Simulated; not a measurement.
# CuAu2: a trial structure relaxed, part 2 of 2

Where does CuAu2 go from the start given, ThCu2 type (P6/mmm, No. 191)?

DFT PBE, scalar-relativistic, plane waves, PAW. Earlier steps stand in the parts before.

## (4) Full relaxation (candidate A)

Contents of input.yaml:

```yaml
crystal:
  lattice:
    - [4.6492003397, 0.0, 0.0]
    - [-2.3246001699, 4.0263256015, 0.0]
    - [0.0, 0.0, 2.7132024706]
  atoms:
    - { symbol: Cu, position: [0.0, 0.0, 0.0] }
    - { symbol: Au, position: [0.3333333333, 0.6666666667, 0.5] }
    - { symbol: Au, position: [0.6666666667, 0.3333333333, 0.5] }
basis:
  ecutwfc: 420
kpoints:
  mp_grid: { grid: [12, 12, 16] }
hamiltonian:
  xc: pbe
scf:
  occupations: { method: gaussian, width: 0.1 }
output:
  forces: true
  stress: true
  eigenvalues: true
relax:
  adjacent_minimum: "off"
  f_tol: 0.01
  max_steps: 80
  cell: { stress_tol: 0.05 }
```

Started as:

```
$ dft run input.yaml --threads 1 --pin off --max-ram 2560MiB --backend cpu --events-out ev --progress --plain --runs-dir out
```

The log of the run:

```text
Warning: RAYON_NUM_THREADS=1 ignored (pool sized by the plan → 1); use --threads N
Engine: dft, aarch64-unknown-linux-gnu
Pseudopotentials: kind: paw
Pseudopotential: Cu, paw, valence charge 19, recommended cutoff 420 eV (normal), Cu.paw
Pseudopotential: Au, paw, valence charge 19, recommended cutoff 420 eV (normal), Au.paw
Functional definition: PBE
  parameter kappa = 0.804
  parameter beta = 0.06672455060314922
  exchange = pbe_x(kappa = kappa, mu = beta*pi^2/3)
  correlation = pbe_c(beta = beta)
Crystal: 3 atoms, lattice volume = 50.789 Å³
Basis set: ecut = 420 eV, 999 PW (Γ), exchange–correlation on 64×64×40 points (8 copies of the dense FFT grid, shifted against one another)
Bands: 35, of which v1, the nominal top of the filled ones, is band 29 counted from 1 (28 counted from 0)
Symmetry: 24 space group operations
Space group: P6/mmm (ITA 191), of the structure as read, at distance tolerance 3.7e-5 Å
k-points: 171 of 2304
Non-local potential: Cu, projectors of the file, l = 0: 3, l = 1: 2, l = 2: 3, l = 3: 1
Non-local potential: Au, projectors of the file, l = 0: 3, l = 1: 2, l = 2: 2, l = 3: 1
PAW form: soft (Blöchl's): semilocal exchange-correlation on the pseudo side does not see the compensation charge
PAW one-centre angular grid: Cu, 590 points (default); XC on 64 Gauss nodes
PAW one-centre angular grid: Au, 590 points (default); XC on 64 Gauss nodes
Initial density: superposition of atomic densities (neutral atoms: chi_scale 0, normalization atom), corrected by the library's trained network
Initial wavefunctions: pseudopotential atomic-orbital guess
Functional: x = pbe(κ = 0.804, μ = 0.2195149727645171), c = pbe(β = 0.06672455060314922)
SCF iter   1: F=—  HF=-32923.445104 eV  |F-HF|=—  |Δ(HF+E_count)|=         —  Δρ=3.08e-3  dr2=2.84e-3  ethr=1.77e-3  ⟨swp⟩=5.8  Hψ=20985  notcnv=0  defer=32
preconditioner: auto → Kerker (q_TF=auto, 2.781 Å⁻¹)  [metal: Δε(μ)=0.033 eV  Ē_g=10.218 eV  σ=0.100 eV  W_gap=0.18  n_scr=14 (ndim 8)  ℏωp=29.9 eV  f_vac=0.000  D(μ)=0.76/eV (n_scr^D=6)]
SCF iter   2: F=—  HF=-32923.446660 eV  |F-HF|=—  |Δ(HF+E_count)|=   1.56e-3  Δρ=1.35e-3  dr2=5.45e-4  ethr=4.98e-6  ⟨swp⟩=2.0  Hψ=11138  notcnv=0  defer=35
SCF iter   3: F=—  HF=-32923.446874 eV  |F-HF|=—  |Δ(HF+E_count)|=   2.14e-4  Δρ=6.86e-4  dr2=2.14e-4  ethr=9.56e-7  ⟨swp⟩=2.5  Hψ=9685  notcnv=0  defer=35
SCF iter   4: F=—  HF=-32923.446877 eV  |F-HF|=—  |Δ(HF+E_count)|=   2.88e-6  Δρ=1.25e-4  dr2=1.09e-5  ethr=3.75e-7  ⟨swp⟩=1.9  Hψ=6349  notcnv=0  defer=35
SCF iter   5: F=—  HF=-32923.446879 eV  |F-HF|=—  |Δ(HF+E_count)|=   2.63e-6  Δρ=4.92e-5  dr2=1.46e-6  ethr=1.91e-8  ⟨swp⟩=2.0  Hψ=7215  notcnv=0  defer=35
SCF iter   6: F=—  HF=-32923.446880 eV  |F-HF|=—  |Δ(HF+E_count)|=   1.64e-7  Δρ=1.27e-5  dr2=1.34e-7  ethr=2.56e-9  ⟨swp⟩=2.1  Hψ=8482  notcnv=0  defer=35
SCF iter   7: F=-32923.446880 eV  HF=-32923.446880 eV  |F-HF|=2.65e-8  |Δ(HF+E_count)|=   4.09e-9  Δρ=8.15e-6  dr2=3.99e-8  ethr=1.75e-10  ⟨swp⟩=7.4  Hψ=23387  notcnv=0
SCF 1 converged in 7 iterations: F = -32923.446880 eV  dr2 = 3.99e-8
relax step   1: F+E_penalty+E_count = -32923.44687952 eV  Δ(F+E_penalty+E_count) = +0.000e0 eV  max|allowed force component| = 9.869e-17 eV/Å  Δτ_max = 0.0000 Å  P = +0.081 GPa  Ω = 50.789 Å³  (7 SCF iters, dr2 threshold 1.00e-7 eV, accepted)
Crystal: 3 atoms, lattice volume = 50.747 Å³
Basis set: ecut = 420 eV, 975 PW (Γ), exchange–correlation on 64×64×40 points (8 copies of the dense FFT grid, shifted against one another)
Initial density: handed on by an earlier stage of this run
Initial wavefunctions: those handed on with the density
iter 1 solved again at ethr=4.01e-7 eV; its pass at ethr=3.10e-3 eV (dr2=2.28e-4 eV) is discarded
SCF iter   1: F=—  HF=-32923.449638 eV  |F-HF|=—  |Δ(HF+E_count)|=         —  Δρ=8.72e-4  dr2=1.65e-4  ethr=4.01e-7  ⟨swp⟩=2.1  Hψ=31756  notcnv=0
preconditioner: auto → Kerker (q_TF=auto, 2.782 Å⁻¹)  [metal: Δε(μ)=0.048 eV  Ē_g=10.220 eV  σ=0.100 eV  W_gap=0.26  n_scr=26 (ndim 8)  ℏωp=29.9 eV  f_vac=0.000  D(μ)=0.66/eV (n_scr^D=0)]
SCF iter   2: F=—  HF=-32923.449633 eV  |F-HF|=—  |Δ(HF+E_count)|=   4.69e-6  Δρ=5.03e-4  dr2=5.86e-5  ethr=2.89e-7  ⟨swp⟩=1.0  Hψ=5985  notcnv=0
SCF iter   3: F=—  HF=-32923.449627 eV  |F-HF|=—  |Δ(HF+E_count)|=   6.55e-6  Δρ=9.00e-5  dr2=2.87e-6  ethr=1.03e-7  ⟨swp⟩=2.1  Hψ=8773  notcnv=0
SCF iter   4: F=—  HF=-32923.449626 eV  |F-HF|=—  |Δ(HF+E_count)|=   8.27e-7  Δρ=3.78e-5  dr2=9.64e-7  ethr=5.04e-9  ⟨swp⟩=2.0  Hψ=10681  notcnv=0
iter 5 did not close the SCF: its close was put off for the readings that it lacked (scf_convergence_deferred on its scf_iter line)
SCF iter   5: F=-32923.449626 eV  HF=-32923.449626 eV  |F-HF|=1.50e-7  |Δ(HF+E_count)|=   1.43e-7  Δρ=1.42e-5  dr2=1.69e-7  ethr=1.69e-9  ⟨swp⟩=1.1  Hψ=5997  notcnv=0
SCF iter   6: F=-32923.449626 eV  HF=-32923.449626 eV  |F-HF|=8.04e-9  |Δ(HF+E_count)|=   3.41e-8  Δρ=3.01e-6  dr2=7.97e-9  ethr=2.97e-10  ⟨swp⟩=2.3  Hψ=18361  notcnv=0
SCF 2 converged in 6 iterations: F = -32923.449626 eV  dr2 = 7.97e-9
relax step   2: F+E_penalty+E_count = -32923.44962570 eV  Δ(F+E_penalty+E_count) = -2.746e-3 eV  max|allowed force component| = 5.243e-17 eV/Å  Δτ_max = 0.0000 Å  P = +0.162 GPa  Ω = 50.747 Å³  energy of the carried Pulay correction = +2.436e-5 eV  (6 SCF iters, dr2 threshold 3.00e-7 eV, accepted)
Crystal: 3 atoms, lattice volume = 50.842 Å³
iter 1 solved again at ethr=2.33e-7 eV; its pass at ethr=3.10e-3 eV (dr2=1.33e-4 eV) is discarded
SCF iter   1: F=—  HF=-32923.450033 eV  |F-HF|=—  |Δ(HF+E_count)|=         —  Δρ=3.02e-4  dr2=4.89e-5  ethr=2.33e-7  ⟨swp⟩=3.0  Hψ=27756  notcnv=0
preconditioner: auto → Kerker (q_TF=auto, 2.781 Å⁻¹)  [metal: Δε(μ)=0.036 eV  Ē_g=10.206 eV  σ=0.100 eV  W_gap=0.20  n_scr=26 (ndim 8)  ℏωp=29.9 eV  f_vac=0.000  D(μ)=0.68/eV (n_scr^D=0)]
SCF iter   2: F=—  HF=-32923.450033 eV  |F-HF|=—  |Δ(HF+E_count)|=   4.45e-7  Δρ=1.74e-4  dr2=1.67e-5  ethr=8.58e-8  ⟨swp⟩=1.1  Hψ=6013  notcnv=0
SCF iter   3: F=—  HF=-32923.450030 eV  |F-HF|=—  |Δ(HF+E_count)|=   3.34e-6  Δρ=4.34e-5  dr2=1.50e-6  ethr=2.93e-8  ⟨swp⟩=2.5  Hψ=8999  notcnv=0
iter 4 did not close the SCF: its close was put off for the readings that it lacked (scf_convergence_deferred on its scf_iter line)
SCF iter   4: F=-32923.450029 eV  HF=-32923.450030 eV  |F-HF|=1.22e-7  |Δ(HF+E_count)|=   1.81e-7  Δρ=2.18e-5  dr2=1.95e-7  ethr=2.64e-9  ⟨swp⟩=2.0  Hψ=7104  notcnv=0
iter 5 did not close the SCF: its close was put off for the readings that it lacked (scf_convergence_deferred on its scf_iter line)
SCF iter   5: F=-32923.450030 eV  HF=-32923.450030 eV  |F-HF|=3.08e-8  |Δ(HF+E_count)|=   3.92e-8  Δρ=6.74e-6  dr2=3.21e-8  ethr=3.43e-10  ⟨swp⟩=2.0  Hψ=8787  notcnv=0
SCF iter   6: F=-32923.450030 eV  HF=-32923.450030 eV  |F-HF|=6.26e-10  |Δ(HF+E_count)|=   7.62e-9  Δρ=1.38e-6  dr2=1.38e-9  ethr=5.62e-11  ⟨swp⟩=2.0  Hψ=17408  notcnv=0
SCF 3 converged in 6 iterations: F = -32923.450030 eV  dr2 = 1.38e-9
relax step   3: F+E_penalty+E_count = -32923.45002956 eV  Δ(F+E_penalty+E_count) = -4.039e-4 eV  max|allowed force component| = 9.869e-17 eV/Å  Δτ_max = 0.0000 Å  P = -0.083 GPa  Ω = 50.842 Å³  energy of the carried Pulay correction = -2.071e-5 eV  (6 SCF iters, dr2 threshold 3.00e-7 eV, accepted)
Crystal: 3 atoms, lattice volume = 50.801 Å³
iter 1 solved again at ethr=1.19e-8 eV; its pass at ethr=3.10e-3 eV (dr2=6.76e-6 eV) is discarded
SCF iter   1: F=—  HF=-32923.450052 eV  |F-HF|=—  |Δ(HF+E_count)|=         —  Δρ=9.14e-5  dr2=8.63e-6  ethr=1.19e-8  ⟨swp⟩=2.1  Hψ=25846  notcnv=0
preconditioner: auto → Kerker (q_TF=auto, 2.781 Å⁻¹)  [metal: Δε(μ)=0.038 eV  Ē_g=10.211 eV  σ=0.100 eV  W_gap=0.21  n_scr=14 (ndim 8)  ℏωp=29.9 eV  f_vac=0.000  D(μ)=0.68/eV (n_scr^D=0)]
SCF iter   2: F=—  HF=-32923.450058 eV  |F-HF|=—  |Δ(HF+E_count)|=   5.57e-6  Δρ=5.33e-5  dr2=3.33e-6  ethr=1.19e-8  ⟨swp⟩=1.0  Hψ=5985  notcnv=0
SCF iter   3: F=—  HF=-32923.450057 eV  |F-HF|=—  |Δ(HF+E_count)|=   8.34e-7  Δρ=1.37e-5  dr2=2.47e-7  ethr=5.84e-9  ⟨swp⟩=1.6  Hψ=6951  notcnv=0
SCF iter   4: F=—  HF=-32923.450057 eV  |F-HF|=—  |Δ(HF+E_count)|=   4.69e-8  Δρ=1.16e-5  dr2=3.80e-8  ethr=4.34e-10  ⟨swp⟩=2.0  Hψ=6887  notcnv=0
iter 5 did not close the SCF: its close was put off for the readings that it lacked (scf_convergence_deferred on its scf_iter line)
SCF iter   5: F=-32923.450057 eV  HF=-32923.450057 eV  |F-HF|=4.71e-9  |Δ(HF+E_count)|=   1.03e-8  Δρ=2.95e-6  dr2=5.02e-9  ethr=6.66e-11  ⟨swp⟩=2.0  Hψ=10841  notcnv=0
SCF iter   6: F=-32923.450057 eV  HF=-32923.450057 eV  |F-HF|=2.98e-10  |Δ(HF+E_count)|=   1.00e-9  Δρ=8.86e-7  dr2=4.53e-10  ethr=8.82e-12  ⟨swp⟩=2.1  Hψ=17950  notcnv=0
SCF 4 converged in 6 iterations: F = -32923.450057 eV  dr2 = 4.53e-10
relax step   4: F+E_penalty+E_count = -32923.45005674 eV  Δ(F+E_penalty+E_count) = -2.718e-5 eV  max|allowed force component| = 1.079e-16 eV/Å  Δτ_max = 0.0000 Å  P = +0.019 GPa  Ω = 50.801 Å³  energy of the carried Pulay correction = -1.779e-6 eV  (6 SCF iters, dr2 threshold 2.25e-8 eV, accepted)
Initial wavefunctions: pseudopotential atomic-orbital guess (no wavefunctions were taken with the density)
iter 1 solved again at ethr=8.10e-9 eV; its pass at ethr=3.10e-3 eV (dr2=4.61e-6 eV) is discarded
SCF iter   1: F=—  HF=-32923.450012 eV  |F-HF|=—  |Δ(HF+E_count)|=         —  Δρ=1.58e-4  dr2=2.83e-7  ethr=8.10e-9  ⟨swp⟩=3.6  Hψ=38035  notcnv=0
SCF iter   2: F=—  HF=-32923.450047 eV  |F-HF|=—  |Δ(HF+E_count)|=   3.54e-5  Δρ=8.02e-5  dr2=7.38e-8  ethr=4.96e-10  ⟨swp⟩=1.0  Hψ=5989  notcnv=0
SCF iter   3: F=—  HF=-32923.450058 eV  |F-HF|=—  |Δ(HF+E_count)|=   1.06e-5  Δρ=1.88e-6  dr2=9.91e-10  ethr=1.29e-10  ⟨swp⟩=2.0  Hψ=8178  notcnv=0
SCF iter   4: F=—  HF=-32923.450058 eV  |F-HF|=—  |Δ(HF+E_count)|=  2.91e-11  Δρ=5.98e-7  dr2=1.02e-10  ethr=1.74e-12  ⟨swp⟩=2.0  Hψ=8911  notcnv=0
SCF iter   5: F=—  HF=-32923.450058 eV  |F-HF|=—  |Δ(HF+E_count)|=  9.46e-11  Δρ=2.52e-7  dr2=3.39e-11  ethr=1.00e-12  ⟨swp⟩=1.0  Hψ=5988  notcnv=0
iter 6 did not close the SCF: its close was put off for the readings that it lacked (scf_convergence_deferred on its scf_iter line)
SCF iter   6: F=-32923.450058 eV  HF=-32923.450058 eV  |F-HF|=1.46e-11  |Δ(HF+E_count)|=    0.00e0  Δρ=6.88e-8  dr2=4.97e-12  ethr=1.00e-12  ⟨swp⟩=1.0  Hψ=5985  notcnv=0
iter 7 did not close the SCF: its close was put off for the readings that it lacked (scf_convergence_deferred on its scf_iter line)
SCF iter   7: F=-32923.450058 eV  HF=-32923.450058 eV  |F-HF|=2.18e-11  |Δ(HF+E_count)|=  1.46e-11  Δρ=2.92e-8  dr2=5.38e-13  ethr=1.00e-12  ⟨swp⟩=1.0  Hψ=5985  notcnv=0
iter 8 did not close the SCF: its close was put off for the readings that it lacked (scf_convergence_deferred on its scf_iter line)
SCF iter   8: F=-32923.450058 eV  HF=-32923.450058 eV  |F-HF|=1.46e-11  |Δ(HF+E_count)|=  1.46e-11  Δρ=6.08e-9  dr2=1.16e-14  ethr=1.00e-12  ⟨swp⟩=1.0  Hψ=5985  notcnv=0
iter 9 did not close the SCF: its close was put off for the readings that it lacked (scf_convergence_deferred on its scf_iter line)
SCF iter   9: F=-32923.450058 eV  HF=-32923.450058 eV  |F-HF|=1.46e-11  |Δ(HF+E_count)|=    0.00e0  Δρ=3.16e-9  dr2=4.92e-15  ethr=1.00e-12  ⟨swp⟩=1.0  Hψ=5985  notcnv=0
SCF iter  10: F=-32923.450058 eV  HF=-32923.450058 eV  |F-HF|=0.00e0  |Δ(HF+E_count)|=  7.28e-12  Δρ=4.94e-10  dr2=9.61e-17  ethr=1.00e-12  ⟨swp⟩=2.1  Hψ=16512  notcnv=0
SCF 5 converged in 10 iterations: F = -32923.450058 eV  dr2 = 9.61e-17
relax step   5: F+E_penalty+E_count = -32923.45005787 eV  Δ(F+E_penalty+E_count) = -1.130e-6 eV  max|allowed force component| = 1.449e-16 eV/Å  Δτ_max = 0.0000 Å  P = +0.019 GPa  Ω = 50.801 Å³  stress off target by 2.58e-2 GPa  SCF on the basis re-selected at this cell (its energy is not comparable with the rows above)  (10 SCF iters)
basis re-selected at this cell: Δ(F+E_penalty+E_count) = -1.130e-6 eV, ΔP = -0.000 GPa vs the last step (what re-selecting the basis moved, of the pressure what is left beyond the Pulay correction that the steps carried, after the strain that the cell walked since its last selection, with what the two solves' SCF thresholds leave and, on support functions, any second-order correction that the steps lacked; it is no measure of the basis error at this ecutwfc). This SCF's stress stands 2.58e-2 GPa from its target on what of the cell is left free (relax.cell.stress_tol is 5.00e-2 GPa) and its largest allowed force component is 1.45e-16 eV/Å (relax.f_tol is 1.00e-2 eV/Å): within both
SCF converged after 10 iterations
Free energy (F): -32923.450058 eV
Harris-Foulkes:  -32923.450058 eV  (|F-HF|=0.00e0)
Internal energy: -32923.446662 eV  (E = F + TS)
E sigma→0 (E₀):  -32923.448360 eV
Entropy (-TS):   -0.003396 eV (-1.132 meV/atom)
Fermi energy:    17.244086 eV
--- Per-component energies (eV) ---
  E_band       = -875.940646
  E_kinetic    = 1507.736630
  E_local      = -8109.017745  (includes V_loc(G=0)·N_el)
  E_nonlocal   = 545.918819
  E_hartree    = 3516.033681
  E_xc         = -543.593583
  E_vxc        = -663.335995  (∫ρ·V_xc dr)
  E_paw        = -21083.832501  (= ΣΔE_a)
  E_vpaw       = -1189.312808  (= ΣTr[D̂ρ^β])
  E_aug_tail   = 0.003092  (compensation charges beyond the density's cutoff)
  E_ewald      = -8756.695055
  E_smearing   = -0.003396  (= −TS)
  E_closure    = -0.000000  (closes the sum)
  Σ components = -32923.450058   (vs F -32923.450058, Δ=0.00e0)
--- Forces (eV/Å), atoms counted from 1 ---
  atom   1  Cu     0.00000000    -0.00000000     0.00000000
  atom   2  Au    -0.00000000    -0.00000000    -0.00000000
  atom   3  Au    -0.00000000     0.00000000     0.00000000
  max |Σ_I F_I| component: 9.25e-17 eV/Å
--- Stress (GPa, compression-positive) ---
        0.015307      -0.000000      -0.000000
        0.000000       0.015307      -0.000000
       -0.000000       0.000000       0.025750
  P = ⅓ Tr σ = 0.0188 GPa (0.188 kbar)
--- Band table (eV; the first three rows and the last of 171) ---
  k-point 0: bands = ["-94.6653", "-88.1335", "-88.1144", "-52.0598", "-52.0507", "-52.0507", "-39.6752", "-39.6752", "-39.4880", "-39.4880", "-39.4676", "-39.4340", "8.2972", "10.9554", "11.6348", "12.5427", "12.5427", "12.5923", "12.5923", "14.0059", "14.0059", "14.5235", "14.8340", "14.8340", "14.8712", "14.8712", "15.7623", "15.7623", "20.3435", "21.4475", "21.4475", "21.4985", "22.4320", "22.4320", "29.4745"]
  k-point 1: bands = ["-94.6652", "-88.1332", "-88.1141", "-52.0608", "-52.0506", "-52.0506", "-39.6745", "-39.6745", "-39.4873", "-39.4873", "-39.4759", "-39.4421", "8.3937", "11.0373", "11.7727", "12.5504", "12.5504", "12.5882", "12.5882", "13.8402", "13.8402", "14.5668", "14.7751", "14.7751", "14.9672", "14.9672", "15.7415", "15.7415", "20.3762", "21.5289", "21.5883", "21.5883", "22.5237", "22.5237", "28.6933"]
  k-point 2: bands = ["-94.6650", "-88.1322", "-88.1131", "-52.0635", "-52.0504", "-52.0504", "-39.6723", "-39.6723", "-39.4996", "-39.4854", "-39.4854", "-39.4649", "8.6717", "11.2826", "12.1778", "12.5604", "12.5604", "12.5724", "12.5724", "13.5030", "13.5030", "14.6040", "14.6040", "14.6919", "15.1338", "15.1338", "15.6943", "15.6943", "20.4800", "21.6223", "21.9843", "21.9843", "22.7852", "22.7852", "27.0703"]
  k-point 170: bands = ["-94.6636", "-88.1149", "-88.1149", "-52.0848", "-52.0487", "-52.0487", "-39.6731", "-39.6635", "-39.6635", "-39.5630", "-39.5630", "-39.4520", "10.8074", "11.6685", "12.0277", "12.0277", "12.3167", "12.3167", "13.8010", "13.9577", "13.9577", "15.1387", "15.1387", "15.5890", "15.7776", "15.9765", "15.9765", "17.9564", "19.9053", "19.9053", "20.3231", "20.3231", "21.3116", "28.6593", "28.6593"]
--- Relaxed structure (4 steps of the walk, 4 accepted, 1 SCFs on fresh bases) ---
  F+E_penalty+E_count = -32923.45005787 eV   max|allowed force component| = 1.449e-16 eV/Å   (the final SCF, on the basis selected at the relaxed cell)
  cell:  # Å, volume = 50.8008 Å³
    - [4.632086003217328, 2.8761170172543397e-11, 3.4032152446846273e-19]
    - [-2.3160430016335716, 4.011504151286152, -1.7016076223606037e-19]
    - [1.98606455630084e-19, 4.703397121152739e-34, 2.733923464098592]
  atoms:
    - { symbol: Cu, position: [-1.3643091862254432e-35, -3.1888958403819015e-35, 7.24454326306137e-71] }
    - { symbol: Au, position: [0.33333333333333326, 0.6666666666666666, 0.5] }
    - { symbol: Au, position: [0.6666666666666665, 0.3333333333333333, 0.5] }
```

Wall time 80 s (1 thread of Arm Neoverse V2, shared host); peak memory 0.51 GiB.

The steps of the relaxation:

| step | energy from step 1 (eV/cell) | largest force component (eV/Å) | pressure (GPa) | volume (Å³) |
| --- | --- | --- | --- | --- |
| 1 | 0.0000 | 0.0000 | 0.08 | 50.79 |
| 2 | -0.0027 | 0.0000 | 0.16 | 50.75 |
| 3 | -0.0031 | 0.0000 | -0.08 | 50.84 |
| 4 | -0.0032 | 0.0000 | 0.02 | 50.80 |
| 5 | -0.0032 | 0.0000 | 0.02 | 50.80 |

Step 1 is the start. Step 5 repeats the geometry before it on a plane-wave basis chosen anew for that cell, so its energy need not be comparable with the rows above.

|  | before | after | change |
| --- | --- | --- | --- |
| a (Å) | 4.649 | 4.632 | -0.4 % |
| b (Å) | 4.649 | 4.632 | -0.4 % |
| c (Å) | 2.713 | 2.734 | +0.8 % |
| volume (Å³/atom) | 16.93 | 16.93 | 0.0 % |
| shortest distance (Å) | 2.684 | 2.674 | -0.4 % |
| space group (0.01 Å) | P6/mmm | P6/mmm | same |

Forces and stress were held to the start's 24 operations: a distortion of lower symmetry was not tested.

## (5) Variant: mp_grid.grid [10, 10, 13]

Contents of input.yaml:

```yaml
crystal:
  lattice:
    - [4.6320860032, 0.0, 0.0]
    - [-2.3160430016, 4.0115041513, 0.0]
    - [0.0, 0.0, 2.7339234641]
  atoms:
    - { symbol: Cu, position: [0.0, 0.0, 0.0] }
    - { symbol: Au, position: [0.3333333333, 0.6666666667, 0.5] }
    - { symbol: Au, position: [0.6666666667, 0.3333333333, 0.5] }
basis:
  ecutwfc: 420
kpoints:
  mp_grid: { grid: [10, 10, 13] }
hamiltonian:
  xc: pbe
scf:
  occupations: { method: gaussian, width: 0.1 }
output:
  forces: true
  eigenvalues: true
  stress: true
```

Started as:

```
$ dft run input.yaml --threads 1 --pin off --max-ram 2560MiB --backend cpu --events-out ev --progress --plain --runs-dir out
```

The log of the run (excerpt; [...] marks lines left out):

```text
Warning: RAYON_NUM_THREADS=1 ignored (pool sized by the plan → 1); use --threads N
[...]
[... 4 set-up lines as earlier in the session ...]
[...]
Crystal: 3 atoms, lattice volume = 50.801 Å³
Basis set: ecut = 420 eV, 975 PW (Γ), exchange–correlation on 64×64×40 points (8 copies of the dense FFT grid, shifted against one another)
Bands: 35, of which v1, the nominal top of the filled ones, is band 29 counted from 1 (28 counted from 0)
[... 2 set-up lines as earlier in the session ...]
k-points: 98 of 1300
[...]
SCF iter   1: F=—  HF=-32923.445322 eV  |F-HF|=—  |Δ(HF+E_count)|=         —  Δρ=2.65e-3  dr2=1.58e-3  ethr=1.77e-3  ⟨swp⟩=5.8  Hψ=12108  notcnv=0  defer=18
[...]
SCF iter   7: F=-32923.447323 eV  HF=-32923.447323 eV  |F-HF|=2.70e-8  |Δ(HF+E_count)|=   2.49e-9  Δρ=7.53e-6  dr2=3.42e-8  ethr=1.27e-10  ⟨swp⟩=3.9  Hψ=9888  notcnv=0
[...]
SCF converged after 7 iterations
Free energy (F): -32923.447323 eV
[...]
E sigma→0 (E₀):  -32923.444461 eV
Entropy (-TS):   -0.005725 eV (-1.908 meV/atom)
Fermi energy:    17.233770 eV
[...]
--- Forces (eV/Å), atoms counted from 1 ---
  atom   1  Cu     0.00000000     0.00000000     0.00000000
  atom   2  Au    -0.00000000    -0.00000000     0.00000000
  atom   3  Au     0.00000000     0.00000000     0.00000000
[...]
--- Stress (GPa, compression-positive) ---
        0.069529      -0.000000       0.000000
       -0.000000       0.069529       0.000000
        0.000000       0.000000       0.025187
  P = ⅓ Tr σ = 0.0547 GPa (0.547 kbar)
--- Band table (eV; the first three rows and the last of 98) ---
[...]
```

Wall time 9.1 s (1 thread of Arm Neoverse V2, shared host); peak memory 0.4 GiB.

```csv
run,ending,energy change,pressure (GPa),gap (eV),force (eV/Å),cycles,time
step 4,converged,0,0.0,0.00,0.00,-,80 s
variant,converged,+0.9 meV/atom,0.1,0.00,0.00,7,9.1 s
```

Changing the k-point mesh moves the energy by +0.9 meV/atom. The energy is not variational in the mesh, so the sign tells nothing.

## (6) Ranking

This closing draws on all 2 parts.

Formation energies count from the elements, computed with the same settings in runs not shown here.

Rows marked E are candidates relaxed earlier by the same steps.

```
candidate                         start  space group at the end  atoms  volume (Å³/atom)  energy above the lowest (meV/atom)  gap on the mesh (eV)  formation energy (eV/atom)
        A  ThCu2 type (P6/mmm, No. 191)                  P6/mmm      3             16.93                                 0.0                  0.00                      +0.126
       E1  TbCd2 type (P6/mmm, No. 191)                  P6/mmm      3             16.93                                 0.0                  0.00                      +0.126
```

A and E1 end within 0.1 meV/atom of each other in the same space group, most likely the same structure. The ranking holds among these candidates alone. The lowest formation energy here, +0.13 eV/atom, is positive, so the elements lie lower than the structures tried; another structure of the compound can lie lower. Spin-orbit coupling is left out for Au.
